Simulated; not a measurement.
# Ta2W3: from a guess to a relaxed structure

The task: take a trial cell of Ta2W3 to zero force and stress.

Method: DFT PBE, scalar-relativistic, plane waves, PAW.

## (1) The starting structure

The structure is trigonal, space group R-3m (No. 166). The conventional cell has a = 6.329 Å, b = 6.329 Å, c = 12.456 Å, α = 90.00°, β = 90.00°, γ = 120.00°. Around Ta (site symmetry -3m) lie 6 W at 3.16 Å. Ta (site symmetry -3m) has 6 W at 2.77 Å as nearest neighbours. W (site symmetry 2/m) has 4 Ta at 2.77 to 3.16 Å and 4 W at 3.16 Å as nearest neighbours.

Structure file:

```
Ta W
1.0
     3.16430    1.82691    4.15210
    -3.16430    1.82691    4.15210
     0.00000   -3.65382    4.15210
Ta W
2 3
Direct
  0.00000 0.00000 0.00000
  0.50000 0.50000 0.50000
  0.50000 0.50000 0.00000
  0.00000 0.50000 0.50000
  0.50000 0.00000 0.50000
```

The cell is invented: random cell by space group and Wyckoff sites (R-3m, No. 166). Lengths come from tabulated atomic sizes and are only a guess.

## (2) Probe: one point on a coarse mesh

input.yaml

```yaml
crystal:
  lattice:
    - [3.16429736, 1.82690794, 4.15210346]
    - [-3.16429736, 1.82690794, 4.15210346]
    - [0.0, -3.65381587, 4.15210346]
  atoms:
    - { symbol: Ta, position: [0.0, 0.0, 0.0] }
    - { symbol: Ta, position: [0.5, 0.5, 0.5] }
    - { symbol: W, position: [0.5, 0.5, 0.0] }
    - { symbol: W, position: [0.0, 0.5, 0.5] }
    - { symbol: W, position: [0.5, 0.0, 0.5] }
basis:
  ecutwfc: 420
kpoints:
  mp_grid: { grid: [3, 3, 3] }
hamiltonian:
  xc: pbe
scf:
  occupations: { method: gaussian, width: 0.1 }
  lower_state_search: "off"
output:
  forces: true
  stress: true
  eigenvalues: true
```

Started as:

```
$ dft run input.yaml --threads 1 --pin off --max-ram 2560MiB --backend cpu --events-out ev --progress --plain --runs-dir out
```

The program printed (excerpt; [...] marks lines left out):

```text
Warning: RAYON_NUM_THREADS=1 ignored (pool sized by the plan → 1); use --threads N
[...]
Pseudopotentials: kind: paw
Pseudopotential: Ta, paw, valence charge 13, recommended cutoff 420 eV (normal), Ta.paw
Pseudopotential: W, paw, valence charge 14, recommended cutoff 420 eV (normal), W.paw
Functional definition: PBE
[...]
Crystal: 5 atoms, lattice volume = 144.017 Å³
Basis set: ecut = 420 eV, 2821 PW (Γ), exchange–correlation on 80×80×80 points (8 copies of the dense FFT grid, shifted against one another)
Bands: 41, of which v1, the nominal top of the filled ones, is band 34 counted from 1 (33 counted from 0)
Symmetry: 12 space group operations
Space group: R-3m (ITA 166), of the structure as read, at distance tolerance 5.2e-5 Å
[...]
SCF converged after 8 iterations
Free energy (F): -51007.293612 eV
[...]
E sigma→0 (E₀):  -51007.280697 eV
Entropy (-TS):   -0.025828 eV (-5.166 meV/atom)
Fermi energy:    10.411831 eV
[...]
--- Forces (eV/Å), atoms counted from 1 ---
  atom   1  Ta     0.00000000     0.00000000     0.00000000
  atom   2  Ta     0.00000000     0.00000000     0.00000000
  atom   3  W      0.00000000    -0.00000000     0.00000000
  atom   4  W     -0.00000000     0.00000000     0.00000000
  atom   5  W     -0.00000000    -0.00000000    -0.00000000
[...]
--- Stress (GPa, compression-positive) ---
      -30.414146      -0.000000      -0.000000
       -0.000000     -30.414146       0.000000
       -0.000000       0.000000     -14.241273
  P = ⅓ Tr σ = -25.0232 GPa (-250.232 kbar)
--- Band table (eV; the first three rows and the last of 6) ---
[...]
```

Wall time 1.7 s (1 thread of Intel Xeon Platinum 8488C (Sapphire Rapids), shared host); peak memory 0.41 GiB.

Read-out: pressure -25.0 GPa, largest force 0.00 eV/Å, gap on this mesh none (metal). A guess like this is first relaxed loosely on the coarse mesh.

(Continued in part 2 of 3.)
